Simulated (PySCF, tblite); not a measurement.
# C₉H₆N₂: deprotonation, part 2 of 3

tblite 0.8.0 and PySCF 2.14.0. Atoms count from 0. The steps go on from the part before.

## 11. Single point (C9H5N2−): wB97X-D3(BJ)/ma-def2-SVP in N,N-dimethylformamide

Geometry: PBE0-D3(BJ)/ma-def2-SVP.

Job settings and geometry (Å):

```
{"job": {"kind": "sp", "xc": "wB97X", "basis": "ma-def2-SVP", "d3": "d3bj", "grid": 2, "solvent": "N,N-dimethylformamide"}, "charge": -1, "multiplicity": 1}
N      2.610728    -2.712371     0.638083
C      2.224248    -1.637119     0.381908
C      1.720567    -0.359584     0.077345
C      2.635858     0.687529    -0.133617
N      3.371769     1.580229    -0.314662
C      0.292971    -0.127896    -0.014980
C     -0.642839    -1.169988     0.192325
C     -2.011403    -0.942317     0.103262
C     -2.515562     0.327822    -0.195263
C     -1.603887     1.368105    -0.403239
C     -0.233381     1.151363    -0.316625
H     -0.271285    -2.171041     0.426620
H     -2.700109    -1.776485     0.270888
H     -3.592264     0.502710    -0.264146
H     -1.968306     2.373147    -0.638498
H      0.460780     1.979310    -0.483026
```

Output:

```text
final grid: 149720 points
cycle   1  E = -455.4578107645  dE = -2.683e-03  |g| = 4.005e-02  |ddm| = 2.161e+00
cycle   2  E = -455.4580822682  dE = -2.715e-04  |g| = 4.057e-02  |ddm| = 7.466e-01
cycle   3  E = -455.4584684347  dE = -3.862e-04  |g| = 1.032e-02  |ddm| = 1.137e-01
cycle   4  E = -455.4585302844  dE = -6.185e-05  |g| = 5.134e-03  |ddm| = 1.457e-01
cycle   5  E = -455.4585473605  dE = -1.708e-05  |g| = 1.192e-03  |ddm| = 6.013e-02
cycle   6  E = -455.4585492167  dE = -1.856e-06  |g| = 5.472e-04  |ddm| = 1.516e-02
cycle   7  E = -455.4585496132  dE = -3.964e-07  |g| = 1.462e-04  |ddm| = 1.455e-02
cycle   8  E = -455.4585496346  dE = -2.144e-08  |g| = 6.210e-05  |ddm| = 1.264e-03
cycle   9  E = -455.4585496387  dE = -4.081e-09  |g| = 1.849e-05  |ddm| = 1.247e-03
converged SCF energy = -455.4585496387
```

It took 22 s on 1 thread of Arm Neoverse V2, shared host; peak memory 1.3 GiB.

## 12. Single point (C9H6N2): wB97X-D3(BJ)/ma-def2-SVP in ethanol

Geometry: PBE0-D3(BJ)/ma-def2-SVP.

Job settings and geometry (Å):

```
{"job": {"kind": "sp", "xc": "wB97X", "basis": "ma-def2-SVP", "d3": "d3bj", "grid": 2, "solvent": "ethanol"}, "charge": 0, "multiplicity": 1}
N      2.516477    -1.847219     1.941443
C      2.223118    -1.024493     1.184631
C      1.825841     0.029083     0.240964
C      2.494453    -0.160495    -1.053903
N      3.004315    -0.290721    -2.082936
C      0.310327     0.114409     0.087357
C     -0.413691    -0.990748    -0.366339
C     -1.795362    -0.901512    -0.509228
C     -2.457040     0.288293    -0.200922
C     -1.733813     1.389823     0.251429
C     -0.349160     1.303630     0.395872
H      2.194249     0.984077     0.653974
H      0.103011    -1.923612    -0.607186
H     -2.359963    -1.766649    -0.863459
H     -3.541436     0.355237    -0.313720
H     -2.246663     2.322756     0.495132
H      0.217325     2.168457     0.751051
```

Output:

```text
final grid: 155088 points
cycle   1  E = -455.9142362319  dE = -1.660e-03  |g| = 7.230e-02  |ddm| = 1.301e+00
cycle   2  E = -455.9133247982  dE =  9.114e-04  |g| = 9.887e-02  |ddm| = 7.437e-01
cycle   3  E = -455.9153983889  dE = -2.074e-03  |g| = 6.991e-03  |ddm| = 1.452e-01
cycle   4  E = -455.9154185854  dE = -2.020e-05  |g| = 2.775e-03  |ddm| = 1.362e-01
cycle   5  E = -455.9154216129  dE = -3.027e-06  |g| = 5.236e-04  |ddm| = 4.340e-02
cycle   6  E = -455.9154217585  dE = -1.457e-07  |g| = 2.286e-04  |ddm| = 3.682e-03
cycle   7  E = -455.9154217904  dE = -3.187e-08  |g| = 7.599e-05  |ddm| = 2.167e-03
cycle   8  E = -455.9154217955  dE = -5.148e-09  |g| = 2.960e-05  |ddm| = 1.059e-03
converged SCF energy = -455.9154217955
```

Run time: 22 s. Hardware: 1 thread of Arm Neoverse V2, shared host; peak memory 1.4 GiB.

## 13. Single point (C9H5N2−): wB97X-D3(BJ)/ma-def2-SVP in ethanol

Geometry: PBE0-D3(BJ)/ma-def2-SVP.

Job settings and geometry (Å):

```
{"job": {"kind": "sp", "xc": "wB97X", "basis": "ma-def2-SVP", "d3": "d3bj", "grid": 2, "solvent": "ethanol"}, "charge": -1, "multiplicity": 1}
N      2.610728    -2.712371     0.638083
C      2.224248    -1.637119     0.381908
C      1.720567    -0.359584     0.077345
C      2.635858     0.687529    -0.133617
N      3.371769     1.580229    -0.314662
C      0.292971    -0.127896    -0.014980
C     -0.642839    -1.169988     0.192325
C     -2.011403    -0.942317     0.103262
C     -2.515562     0.327822    -0.195263
C     -1.603887     1.368105    -0.403239
C     -0.233381     1.151363    -0.316625
H     -0.271285    -2.171041     0.426620
H     -2.700109    -1.776485     0.270888
H     -3.592264     0.502710    -0.264146
H     -1.968306     2.373147    -0.638498
H      0.460780     1.979310    -0.483026
```

Output:

```text
final grid: 149720 points
cycle   1  E = -455.4566150006  dE = -2.588e-03  |g| = 3.935e-02  |ddm| = 2.121e+00
cycle   2  E = -455.4568715026  dE = -2.565e-04  |g| = 3.994e-02  |ddm| = 7.272e-01
cycle   3  E = -455.4572448353  dE = -3.733e-04  |g| = 1.010e-02  |ddm| = 1.116e-01
cycle   4  E = -455.4573033428  dE = -5.851e-05  |g| = 5.035e-03  |ddm| = 1.403e-01
cycle   5  E = -455.4573197104  dE = -1.637e-05  |g| = 1.171e-03  |ddm| = 5.835e-02
cycle   6  E = -455.4573214987  dE = -1.788e-06  |g| = 5.349e-04  |ddm| = 1.480e-02
cycle   7  E = -455.4573218789  dE = -3.802e-07  |g| = 1.432e-04  |ddm| = 1.420e-02
cycle   8  E = -455.4573218994  dE = -2.051e-08  |g| = 6.092e-05  |ddm| = 1.227e-03
cycle   9  E = -455.4573219033  dE = -3.900e-09  |g| = 1.820e-05  |ddm| = 1.210e-03
converged SCF energy = -455.4573219033
```

Wall time 21 s (1 thread of Arm Neoverse V2, shared host); peak memory 1.3 GiB.

## 14. Deprotonation: wB97X-D3(BJ)/ma-def2-SVP

This step combines the energies above: geometries from PBE0-D3(BJ)/ma-def2-SVP, zero-point and thermal terms from GFN2-xTB.

Job settings and geometry (Å):

```
{"job": {"kind": "ac", "geom": {"xc": "PBE0", "basis": "ma-def2-SVP", "d3": "d3bj", "grid": 1}, "level": {"xc": "wB97X", "basis": "ma-def2-SVP", "d3": "d3bj", "solvents": ["N,N-dimethylformamide", "ethanol"]}}, "charge": 0, "multiplicity": 1}
N      2.516477    -1.847219     1.941443
C      2.223118    -1.024493     1.184631
C      1.825841     0.029083     0.240964
C      2.494453    -0.160495    -1.053903
N      3.004315    -0.290721    -2.082936
C      0.310327     0.114409     0.087357
C     -0.413691    -0.990748    -0.366339
C     -1.795362    -0.901512    -0.509228
C     -2.457040     0.288293    -0.200922
C     -1.733813     1.389823     0.251429
C     -0.349160     1.303630     0.395872
H      2.194249     0.984077     0.653974
H      0.103011    -1.923612    -0.607186
H     -2.359963    -1.766649    -0.863459
H     -3.541436     0.355237    -0.313720
H     -2.246663     2.322756     0.495132
H      0.217325     2.168457     0.751051
```

Output (the driver's rows laid out field by field):

```text
deprotonation site by site, wB97X-D3(BJ)/ma-def2-SVP // PBE0-D3(BJ)/ma-def2-SVP

row 1
  formula                 C9H5N2
  charge                  -1
  multiplicity            1
  smiles                  N#CC(=C=[N-])c1ccccc1
  kept                    yes
  pieces                  1
  point_group             C2v
  atom                    2
  element                 C
  electronic              1362.83
  enthalpy                1336.38
  free_energy             1307.59
  solution                N,N-dimethylformamide 1145.37, ethanol 1147.51
  share_gas               1.0
  share_solution          N,N-dimethylformamide 1.0, ethanol 1.0
```

Run time: 5.9 min. Hardware: 1 thread of Arm Neoverse V2, shared host; peak memory 1.3 GiB.

Energy needed to remove a proton (kJ/mol, gas phase, 298 K for the thermal columns):

| site | product | electronic | enthalpy | free energy |
| --- | --- | --- | --- | --- |
| C2 | N#CC(=C=[N-])c1ccccc1 | 1362.8 | 1336.4 | 1307.6 |

Free energies in a continuum (kJ/mol, same sign; the bare proton is left unsolvated, so these are no solution acidities or basicities): N,N-dimethylformamide: C2 1145.4; ethanol: C2 1147.5.

## 15. Single point (C9H6N2): PBE0-D3(BJ)/def2-SV(P)

Geometry: PBE0-D3(BJ)/ma-def2-SVP.

The job, as its differences from that of step 14:

```diff
@@ -1,2 +1,2 @@
-{"job": {"kind": "ac", "geom": {"xc": "PBE0", "basis": "ma-def2-SVP", "d3": "d3bj", "grid": 1}, "level": {"xc": "wB97X", "basis": "ma-def2-SVP", "d3": "d3bj", "solvents": ["N,N-dimethylformamide", "ethanol"]}}, "charge": 0, "multiplicity": 1}
+{"job": {"kind": "sp", "xc": "PBE0", "basis": "def2-SV(P)", "d3": "d3bj", "grid": 4}, "charge": 0, "multiplicity": 1}
 N      2.516477    -1.847219     1.941443
```

Output:

```text
coarse grid: 15624 points
cycle   1  E = -454.9717995223  dE =  1.796e+00  |g| = 6.883e-01  |ddm| = 5.346e+00
cycle   2  E = -454.4116737772  dE =  5.601e-01  |g| = 1.720e+00  |ddm| = 2.345e+00
cycle   3  E = -455.0889553236  dE = -6.773e-01  |g| = 1.227e-01  |ddm| = 1.639e+00
cycle   4  E = -455.0923318275  dE = -3.377e-03  |g| = 5.680e-02  |ddm| = 2.374e-01
cycle   5  E = -455.0930933743  dE = -7.615e-04  |g| = 1.395e-02  |ddm| = 8.659e-02
cycle   6  E = -455.0931406141  dE = -4.724e-05  |g| = 4.923e-03  |ddm| = 2.045e-02
cycle   7  E = -455.0931474380  dE = -6.824e-06  |g| = 1.026e-03  |ddm| = 7.073e-03
final grid: 407472 points
cycle   8  E = -455.1559681054  dE = -2.823e-05  |g| = 6.405e-03  |ddm| = 5.416e-02
cycle   9  E = -455.1559684902  dE = -3.848e-07  |g| = 6.427e-03  |ddm| = 1.847e-02
cycle  10  E = -455.1559799530  dE = -1.146e-05  |g| = 7.484e-04  |ddm| = 9.590e-03
cycle  11  E = -455.1559800815  dE = -1.285e-07  |g| = 3.160e-04  |ddm| = 1.226e-03
cycle  12  E = -455.1559801079  dE = -2.634e-08  |g| = 6.976e-05  |ddm| = 4.451e-04
cycle  13  E = -455.1559801085  dE = -5.798e-10  |g| = 5.005e-05  |ddm| = 9.380e-05
converged SCF energy = -455.1559801085
```

Wall time 22 s (1 thread of Arm Neoverse V2, shared host); peak memory 0.89 GiB.

## 16. Single point (C9H5N2−): PBE0-D3(BJ)/def2-SV(P)

Geometry: PBE0-D3(BJ)/ma-def2-SVP.

Job settings and geometry (Å):

```
{"job": {"kind": "sp", "xc": "PBE0", "basis": "def2-SV(P)", "d3": "d3bj", "grid": 4}, "charge": -1, "multiplicity": 1}
N      2.610728    -2.712371     0.638083
C      2.224248    -1.637119     0.381908
C      1.720567    -0.359584     0.077345
C      2.635858     0.687529    -0.133617
N      3.371769     1.580229    -0.314662
C      0.292971    -0.127896    -0.014980
C     -0.642839    -1.169988     0.192325
C     -2.011403    -0.942317     0.103262
C     -2.515562     0.327822    -0.195263
C     -1.603887     1.368105    -0.403239
C     -0.233381     1.151363    -0.316625
H     -0.271285    -2.171041     0.426620
H     -2.700109    -1.776485     0.270888
H     -3.592264     0.502710    -0.264146
H     -1.968306     2.373147    -0.638498
H      0.460780     1.979310    -0.483026
```

Output:

```text
coarse grid: 15000 points
cycle   1  E = -454.4804560365  dE =  1.707e+00  |g| = 6.115e-01  |ddm| = 5.495e+00
cycle   2  E = -454.2358067105  dE =  2.446e-01  |g| = 1.235e+00  |ddm| = 1.745e+00
cycle   3  E = -454.5637808717  dE = -3.280e-01  |g| = 2.264e-01  |ddm| = 1.152e+00
cycle   4  E = -454.5770714765  dE = -1.329e-02  |g| = 5.441e-02  |ddm| = 3.452e-01
cycle   5  E = -454.5776406397  dE = -5.692e-04  |g| = 2.880e-02  |ddm| = 1.021e-01
cycle   6  E = -454.5778536882  dE = -2.130e-04  |g| = 6.272e-03  |ddm| = 3.983e-02
cycle   7  E = -454.5778652603  dE = -1.157e-05  |g| = 1.374e-03  |ddm| = 1.085e-02
cycle   8  E = -454.5778657910  dE = -5.307e-07  |g| = 3.948e-04  |ddm| = 2.343e-03
final grid: 391768 points
cycle   9  E = -454.6400511157  dE = -2.783e-05  |g| = 6.193e-03  |ddm| = 6.655e-02
cycle  10  E = -454.6400517051  dE = -5.895e-07  |g| = 6.247e-03  |ddm| = 1.805e-02
cycle  11  E = -454.6400613633  dE = -9.658e-06  |g| = 1.599e-03  |ddm| = 8.811e-03
cycle  12  E = -454.6400619174  dE = -5.541e-07  |g| = 5.505e-04  |ddm| = 1.793e-03
cycle  13  E = -454.6400619868  dE = -6.941e-08  |g| = 8.580e-05  |ddm| = 6.848e-04
cycle  14  E = -454.6400619886  dE = -1.757e-09  |g| = 3.426e-05  |ddm| = 1.543e-04
converged SCF energy = -454.6400619886
```

Run time: 20 s. Hardware: 1 thread of Arm Neoverse V2, shared host; peak memory 0.89 GiB.

## 17. Single point (C₉H₆N₂): PBE0-D3(BJ)/def2-SV(P) in acetone

Geometry: PBE0-D3(BJ)/ma-def2-SVP.

Job settings and geometry (Å):

```
{"job": {"kind": "sp", "xc": "PBE0", "basis": "def2-SV(P)", "d3": "d3bj", "grid": 4, "solvent": "acetone"}, "charge": 0, "multiplicity": 1}
N      2.516477    -1.847219     1.941443
C      2.223118    -1.024493     1.184631
C      1.825841     0.029083     0.240964
C      2.494453    -0.160495    -1.053903
N      3.004315    -0.290721    -2.082936
C      0.310327     0.114409     0.087357
C     -0.413691    -0.990748    -0.366339
C     -1.795362    -0.901512    -0.509228
C     -2.457040     0.288293    -0.200922
C     -1.733813     1.389823     0.251429
C     -0.349160     1.303630     0.395872
H      2.194249     0.984077     0.653974
H      0.103011    -1.923612    -0.607186
H     -2.359963    -1.766649    -0.863459
H     -3.541436     0.355237    -0.313720
H     -2.246663     2.322756     0.495132
H      0.217325     2.168457     0.751051
```

Output:

```text
final grid: 407472 points
cycle   1  E = -455.1683609002  dE =  3.098e-04  |g| = 1.087e-01  |ddm| = 3.867e-01
cycle   2  E = -455.1566882919  dE =  1.167e-02  |g| = 2.540e-01  |ddm| = 2.701e-01
cycle   3  E = -455.1709501723  dE = -1.426e-02  |g| = 9.205e-03  |ddm| = 1.868e-01
cycle   4  E = -455.1709709259  dE = -2.075e-05  |g| = 2.994e-03  |ddm| = 1.589e-02
cycle   5  E = -455.1709731700  dE = -2.244e-06  |g| = 8.949e-04  |ddm| = 4.181e-03
cycle   6  E = -455.1709733786  dE = -2.086e-07  |g| = 2.797e-04  |ddm| = 1.388e-03
cycle   7  E = -455.1709733990  dE = -2.041e-08  |g| = 6.844e-05  |ddm| = 4.153e-04
cycle   8  E = -455.1709734001  dE = -1.104e-09  |g| = 2.470e-05  |ddm| = 9.065e-05
converged SCF energy = -455.1709734001
```

Wall time 25 s (1 thread of Arm Neoverse V2, shared host); peak memory 1.1 GiB.

## 18. Single point (C9H5N2−): PBE0-D3(BJ)/def2-SV(P) in acetone

Geometry: PBE0-D3(BJ)/ma-def2-SVP.

Job settings and geometry (Å):

```
{"job": {"kind": "sp", "xc": "PBE0", "basis": "def2-SV(P)", "d3": "d3bj", "grid": 4, "solvent": "acetone"}, "charge": -1, "multiplicity": 1}
N      2.610728    -2.712371     0.638083
C      2.224248    -1.637119     0.381908
C      1.720567    -0.359584     0.077345
C      2.635858     0.687529    -0.133617
N      3.371769     1.580229    -0.314662
C      0.292971    -0.127896    -0.014980
C     -0.642839    -1.169988     0.192325
C     -2.011403    -0.942317     0.103262
C     -2.515562     0.327822    -0.195263
C     -1.603887     1.368105    -0.403239
C     -0.233381     1.151363    -0.316625
H     -0.271285    -2.171041     0.426620
H     -2.700109    -1.776485     0.270888
H     -3.592264     0.502710    -0.264146
H     -1.968306     2.373147    -0.638498
H      0.460780     1.979310    -0.483026
```

Output:

```text
final grid: 391768 points
cycle   1  E = -454.7168863059  dE = -2.162e-03  |g| = 4.981e-02  |ddm| = 4.063e-01
cycle   2  E = -454.7158886494  dE =  9.977e-04  |g| = 8.244e-02  |ddm| = 1.423e-01
cycle   3  E = -454.7174831060  dE = -1.594e-03  |g| = 1.239e-02  |ddm| = 7.670e-02
cycle   4  E = -454.7175149774  dE = -3.187e-05  |g| = 5.261e-03  |ddm| = 1.662e-02
cycle   5  E = -454.7175222951  dE = -7.318e-06  |g| = 1.021e-03  |ddm| = 6.854e-03
cycle   6  E = -454.7175225867  dE = -2.916e-07  |g| = 2.487e-04  |ddm| = 2.129e-03
cycle   7  E = -454.7175226030  dE = -1.625e-08  |g| = 9.933e-05  |ddm| = 4.069e-04
cycle   8  E = -454.7175226055  dE = -2.480e-09  |g| = 1.277e-05  |ddm| = 1.303e-04
converged SCF energy = -454.7175226055
```

It took 23 s on 1 thread of Arm Neoverse V2, shared host; peak memory 1 GiB.

## 19. Deprotonation: PBE0-D3(BJ)/def2-SV(P)

This step combines the energies above: geometries from PBE0-D3(BJ)/ma-def2-SVP, zero-point and thermal terms from GFN2-xTB.

Job settings and geometry (Å):

```
{"job": {"kind": "ac", "geom": {"xc": "PBE0", "basis": "ma-def2-SVP", "d3": "d3bj", "grid": 1}, "level": {"xc": "PBE0", "basis": "def2-SV(P)", "d3": "d3bj", "grid": 4, "solvents": ["acetone"]}}, "charge": 0, "multiplicity": 1}
N      2.516477    -1.847219     1.941443
C      2.223118    -1.024493     1.184631
C      1.825841     0.029083     0.240964
C      2.494453    -0.160495    -1.053903
N      3.004315    -0.290721    -2.082936
C      0.310327     0.114409     0.087357
C     -0.413691    -0.990748    -0.366339
C     -1.795362    -0.901512    -0.509228
C     -2.457040     0.288293    -0.200922
C     -1.733813     1.389823     0.251429
C     -0.349160     1.303630     0.395872
H      2.194249     0.984077     0.653974
H      0.103011    -1.923612    -0.607186
H     -2.359963    -1.766649    -0.863459
H     -3.541436     0.355237    -0.313720
H     -2.246663     2.322756     0.495132
H      0.217325     2.168457     0.751051
```

Output (the driver's rows laid out field by field):

```text
deprotonation site by site, PBE0-D3(BJ)/def2-SV(P) // PBE0-D3(BJ)/ma-def2-SVP

row 1
  formula                 C9H5N2
  charge                  -1
  multiplicity            1
  smiles                  N#CC(=C=[N-])c1ccccc1
  kept                    yes
  pieces                  1
  point_group             C2v
  atom                    2
  element                 C
  electronic              1354.54
  enthalpy                1328.1
  free_energy             1299.31
  solution                acetone 1135.3
  share_gas               1.0
  share_solution          acetone 1.0
```

Wall time 89 s (1 thread of Arm Neoverse V2, shared host); peak memory 1 GiB.

Energy needed to remove a proton (kJ/mol, gas phase, 298 K for the thermal columns):

| site | product | electronic | enthalpy | free energy |
| --- | --- | --- | --- | --- |
| C2 | N#CC(=C=[N-])c1ccccc1 | 1354.5 | 1328.1 | 1299.3 |

Free energies in a continuum (kJ/mol, same sign; the bare proton is left unsolvated, so these are no solution acidities or basicities): acetone: C2 1135.3.

## 20. Single point (C₉H₆N₂): wB97M-D3(BJ)/cc-pVDZ

Geometry: PBE0-D3(BJ)/ma-def2-SVP.

The job, as its differences from that of step 19:

```diff
@@ -1,2 +1,2 @@
-{"job": {"kind": "ac", "geom": {"xc": "PBE0", "basis": "ma-def2-SVP", "d3": "d3bj", "grid": 1}, "level": {"xc": "PBE0", "basis": "def2-SV(P)", "d3": "d3bj", "grid": 4, "solvents": ["acetone"]}}, "charge": 0, "multiplicity": 1}
+{"job": {"kind": "sp", "xc": "wB97M", "basis": "cc-pVDZ", "d3": "d3bj", "grid": 3}, "charge": 0, "multiplicity": 1}
 N      2.516477    -1.847219     1.941443
```

Output:

```text
coarse grid: 71696 points
cycle   1  E = -456.0314644676  dE =  2.480e+00  |g| = 8.237e-01  |ddm| = 8.293e+00
cycle   2  E = -455.7791737099  dE =  2.523e-01  |g| = 1.425e+00  |ddm| = 2.678e+00
cycle   3  E = -456.2148327534  dE = -4.357e-01  |g| = 5.907e-02  |ddm| = 1.662e+00
cycle   4  E = -456.2159645732  dE = -1.132e-03  |g| = 3.339e-02  |ddm| = 1.969e-01
cycle   5  E = -456.2162393570  dE = -2.748e-04  |g| = 6.792e-03  |ddm| = 6.574e-02
cycle   6  E = -456.2162555114  dE = -1.615e-05  |g| = 2.831e-03  |ddm| = 1.868e-02
cycle   7  E = -456.2162578918  dE = -2.380e-06  |g| = 1.045e-03  |ddm| = 6.431e-03
final grid: 213720 points
cycle   8  E = -456.2162225748  dE = -1.285e-07  |g| = 1.118e-03  |ddm| = 4.395e-03
cycle   9  E = -456.2162224174  dE =  1.574e-07  |g| = 1.473e-03  |ddm| = 3.443e-03
cycle  10  E = -456.2162228816  dE = -4.642e-07  |g| = 1.848e-04  |ddm| = 1.895e-03
cycle  11  E = -456.2162228905  dE = -8.888e-09  |g| = 5.984e-05  |ddm| = 3.014e-04
converged SCF energy = -456.2162228905
```

Run time: 32 s. Hardware: 1 thread of Arm Neoverse V2, shared host; peak memory 1 GiB.

## 21. Single point (C₉H₅N₂−): wB97M-D3(BJ)/cc-pVDZ

Geometry: PBE0-D3(BJ)/ma-def2-SVP.

Job settings and geometry (Å):

```
{"job": {"kind": "sp", "xc": "wB97M", "basis": "cc-pVDZ", "d3": "d3bj", "grid": 3}, "charge": -1, "multiplicity": 1}
N      2.610728    -2.712371     0.638083
C      2.224248    -1.637119     0.381908
C      1.720567    -0.359584     0.077345
C      2.635858     0.687529    -0.133617
N      3.371769     1.580229    -0.314662
C      0.292971    -0.127896    -0.014980
C     -0.642839    -1.169988     0.192325
C     -2.011403    -0.942317     0.103262
C     -2.515562     0.327822    -0.195263
C     -1.603887     1.368105    -0.403239
C     -0.233381     1.151363    -0.316625
H     -0.271285    -2.171041     0.426620
H     -2.700109    -1.776485     0.270888
H     -3.592264     0.502710    -0.264146
H     -1.968306     2.373147    -0.638498
H      0.460780     1.979310    -0.483026
```

Output:

```text
coarse grid: 69224 points
cycle   1  E = -455.5569920000  dE =  2.352e+00  |g| = 6.968e-01  |ddm| = 8.406e+00
cycle   2  E = -455.4330606332  dE =  1.239e-01  |g| = 1.102e+00  |ddm| = 2.668e+00
cycle   3  E = -455.6876372324  dE = -2.546e-01  |g| = 6.969e-02  |ddm| = 1.428e+00
cycle   4  E = -455.6890283732  dE = -1.391e-03  |g| = 4.424e-02  |ddm| = 2.161e-01
cycle   5  E = -455.6895671687  dE = -5.388e-04  |g| = 1.256e-02  |ddm| = 9.050e-02
cycle   6  E = -455.6896124206  dE = -4.525e-05  |g| = 3.354e-03  |ddm| = 2.588e-02
cycle   7  E = -455.6896178031  dE = -5.382e-06  |g| = 1.171e-03  |ddm| = 9.756e-03
final grid: 203912 points
cycle   8  E = -455.6895856124  dE = -5.746e-07  |g| = 8.687e-04  |ddm| = 4.730e-03
cycle   9  E = -455.6895856661  dE = -5.368e-08  |g| = 1.016e-03  |ddm| = 2.777e-03
cycle  10  E = -455.6895859029  dE = -2.368e-07  |g| = 1.733e-04  |ddm| = 1.450e-03
cycle  11  E = -455.6895859158  dE = -1.292e-08  |g| = 1.250e-04  |ddm| = 4.212e-04
cycle  12  E = -455.6895859244  dE = -8.558e-09  |g| = 4.109e-05  |ddm| = 3.933e-04
converged SCF energy = -455.6895859244
```

Run time: 31 s. Hardware: 1 thread of Arm Neoverse V2, shared host; peak memory 0.98 GiB.

(Continued in part 3 of 3.)
